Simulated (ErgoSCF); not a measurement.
# USlater/Turbomole-SV run of NaOH (SMILES [OH][Na])

What is the interaction energy of two rigid parts of NaOH at USlater/Turbomole-SV? 

The results are computed with ErgoSCF 3.8.

11 further runs of the same task are left out: 6 that didn't finish, 5 set aside as unsound or not needed.

### 1 The system as given

NaOH: 3 atoms, total charge 0, spin state singlet. As SMILES, `[OH][Na]`. The shape comes from GFN2-xTB, which is rough for such elements, and wasn't checked as a minimum.

Bond lengths: O1–Na2 1.811 Å, O1–H3 0.954 Å. Angles: Na2–O1–H3 155.4°.

### 2 The energy at USlater/Turbomole-SV

Input file job.ego:

```
set_nthreads(1)
molecule_inline
O   -0.48439350  -0.29831217  -0.30250736
Na   2.49039447  -0.00491329   1.36372086
H   -2.00600097   0.30322545  -1.06121350
EOF
basis = "Turbomole-SV"
scf.force_unrestricted = 1
tmpdir = "."
scf.max_number_of_iterations = 100
scf.starting_guess_disturbance = 0.1
scf.convergence_threshold = 1e-06
scf.output_mulliken_pop = 1
run "Slater"
```

Run with:

```sh
$ ergo job.ego
```

The program printed:

```text
[...]
INSC SCF_general constructor, number of basis functions: 21
[...]
INSC Energy   1 =       -150.06092314181
[...]
INDE PURIFICATION CONVERGED after 46 iterations
[...]
INDE PURIFICATION CONVERGED after 48 iterations
[...]
INDE PURIFICATION CONVERGED after 45 iterations
[...]
INDE E(LUMO) - E(HOMO) <=          0.00884503837 =          0.24068575665 eV
[...]
INSC Energy  69 =       -235.11063404669  ( diff     -0.000000000011767 )
[...]
RESC CONVERGED after  69 iterations.
RESC FINAL ENERGY:       -235.11063404669
RESC FINAL <S2> =          0.11823854004
[...]
INSC SCF: dipole_moment_x [atomic units] =       1.61957116
INSC SCF: dipole_moment_y [atomic units] =       0.35899868
INSC SCF: dipole_moment_z [atomic units] =       0.93196559
[...]
```

Wall time 11 s (1 thread of Intel Xeon at 2.50GHz (Skylake/Cascade Lake), shared host); peak memory 0.27 GiB.

### 3 NaO at the same level

Input file ergo.in:

```
set_nthreads(1)
molecule_inline
O   -0.48439350  -0.29831217  -0.30250736
Na   2.49039447  -0.00491329   1.36372086
EOF
tmpdir = "."
scf.convergence_threshold = 1e-06
scf.starting_guess_disturbance = 0.1
scf.output_mulliken_pop = 1
spin_polarization = 1
basis = "Turbomole-SV"
scf.max_number_of_iterations = 100
run "Slater"
```

Run with:

```sh
$ ergo ergo.in
```

The program printed:

```text
[...]
INSC SCF_general constructor, number of basis functions: 16
[...]
INSC Energy   1 =       -180.93757393630
[...]
INDE PURIFICATION CONVERGED after 44 iterations
[...]
INDE PURIFICATION CONVERGED after 34 iterations
[...]
INDE PURIFICATION CONVERGED after 43 iterations
[...]
INDE E(LUMO) - E(HOMO) <=          0.00758268342 =          0.20633532822 eV
[...]
INSC Energy  27 =       -234.48790979838  ( diff     -0.000000000014836 )
[...]
RESC CONVERGED after  27 iterations.
RESC FINAL ENERGY:       -234.48790979838
RESC FINAL <S2> =          0.91474296204
[...]
INSC SCF: dipole_moment_x [atomic units] =       1.84371218
INSC SCF: dipole_moment_y [atomic units] =       0.18185323
INSC SCF: dipole_moment_z [atomic units] =       1.03269617
[...]
```

Run time: 3.9 s. Hardware: 1 thread of Intel Xeon at 2.50GHz (Skylake/Cascade Lake), shared host; peak memory 0.27 GiB.

### 4 The H atom at the same level

Input file input.ego:

```
# H, Slater
set_nthreads("env")
molecule_inline
H  -2.00600097 0.30322545 -1.06121350
EOF
spin_polarization = 1
scf.starting_guess_disturbance = 0.1
tmpdir = "."
scf.max_number_of_iterations = 100
scf.output_mulliken_pop = 1
basis = "Turbomole-SV"
scf.convergence_threshold = 1e-06
run "Slater"
```

Run the same way, it converges to -0.45567 Eh (log not shown).

### 5 Outcome

At USlater/Turbomole-SV:

| quantity | value |
| --- | --- |
| molecule: total energy | -235.11063 Eh |
| molecule: dipole moment | 4.84 D |
| molecule: ⟨S²⟩ | 0.118 |
| NaO: total energy | -234.48791 Eh |
| NaO: dipole moment | 5.39 D |
| NaO: ⟨S²⟩ | 0.915 |
| H atom: total energy | -0.45567 Eh |
| H atom: dipole moment | 0.00 D |
| H atom: ⟨S²⟩ | 0.750 |
| interaction energy of the rigid parts NaO and H (parts in their own basis; closest atoms 0.95 Å apart) | -4.546 eV |

The interaction energy of the rigid parts NaO and H (parts in their own basis; closest atoms 0.95 Å apart) is −4.55 eV (−439 kJ/mol): the parts attract. Without counterpoise this holds the superposition error of the basis. ⟨S²⟩ (molecule) is 0.12 where a pure singlet has 0.00: the reference is spin-contaminated. ⟨S²⟩ (NaO) is 0.91 where a pure doublet has 0.75: the reference is spin-contaminated.
